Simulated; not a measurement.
## CH3FSSn, SMILES C[S][Sn][F]: a rigid scan of one bond length, step by step

Computed with the Python package of the program (0.2.0).

Typed at the interpreter:
```pycon
>>> import dft
>>> import numpy as np
>>> BASIS_SET = 'def2-SVP'
>>> FUNCTIONAL = 'cam_b3lyp'
>>> geometry_ang = [
...     ('C', (-0.814, -0.18, 0.4611)),
...     ('S', (0.0846, -1.506, -0.2772)),
...     ('Sn', (1.453, -0.0275, -1.6057)),
...     ('F', (2.495, 1.2101, -0.416)),
...     ('H', (-0.1852, 0.5265, 1.0048)),
...     ('H', (-1.371, 0.4561, -0.3534)),
...     ('H', (-1.6012, -0.5472, 1.1407)),
... ]
>>> molecule = dft.Crystal.molecule()
>>> for symbol, xyz in geometry_ang:
...     molecule = molecule.atom(symbol, xyz)
...
>>> symbols = [site.symbol for site in molecule.cartesian_sites]
>>> start = np.array([site.position_ang for site in molecule.cartesian_sites])
>>> axis = (start[5] - start[0]) / np.linalg.norm(start[5] - start[0])
>>> moving = [5]
>>> lengths, energies = [1.0, 1.08, 1.17, 1.29, 1.47, 1.76, 2.11, 2.58], []
>>> for length in lengths:
...     xyz = start.copy()
...     xyz[moving] += (length - np.linalg.norm(start[5] - start[0])) * axis
...     point = dft.Crystal.molecule()
...     for symbol, place in zip(symbols, xyz):
...         point = point.atom(symbol, place.tolist())
...     model = (
...         point.calculation()
...         .basis(gaussian=BASIS_SET)
...         .functional(FUNCTIONAL)
...         .spin('collinear')
...     )
...     rep = model.run().report
...     energies.append(rep['free_energy_ev'])
...     print(f'r = {length:6.3f} A  E = {energies[-1]:.5f} eV  <S^2> = {abs(rep["mean_field"]["state"]["spin_squared"]):.3f}')
...
r =  1.000 A  E = -20462.68028 eV  <S^2> = 0.000
r =  1.080 A  E = -20462.88186 eV  <S^2> = 0.000
r =  1.170 A  E = -20462.82724 eV  <S^2> = 0.000
r =  1.290 A  E = -20462.49353 eV  <S^2> = 0.000
r =  1.470 A  E = -20461.75833 eV  <S^2> = 0.000
r =  1.760 A  E = -20460.51912 eV  <S^2> = 0.000
r =  2.110 A  E = -20459.36817 eV  <S^2> = 0.332
r =  2.580 A  E = -20458.76837 eV  <S^2> = 0.798
>>> print('energy above the lowest point (eV):', [round(e - min(energies), 3) for e in energies])
energy above the lowest point (eV): [0.202, 0.0, 0.055, 0.388, 1.124, 2.363, 3.514, 4.113]
```

What to keep in mind:
- Total energies depend on the basis set; only differences at equal settings carry meaning.
- The rest of the molecule is held rigid at a force-field or estimated start geometry, and the basis set is modest; single-reference methods fail as a bond breaks.
- def2 sets replace the cores of elements past krypton by effective core potentials.
- The expectation value of S² is noticeably off S(S+1) in at least one run, so that state is spin-contaminated.
- Wall time of the script: 80 s on 1 thread of Arm Neoverse V1, on a shared host, peak memory 0.39 GiB.
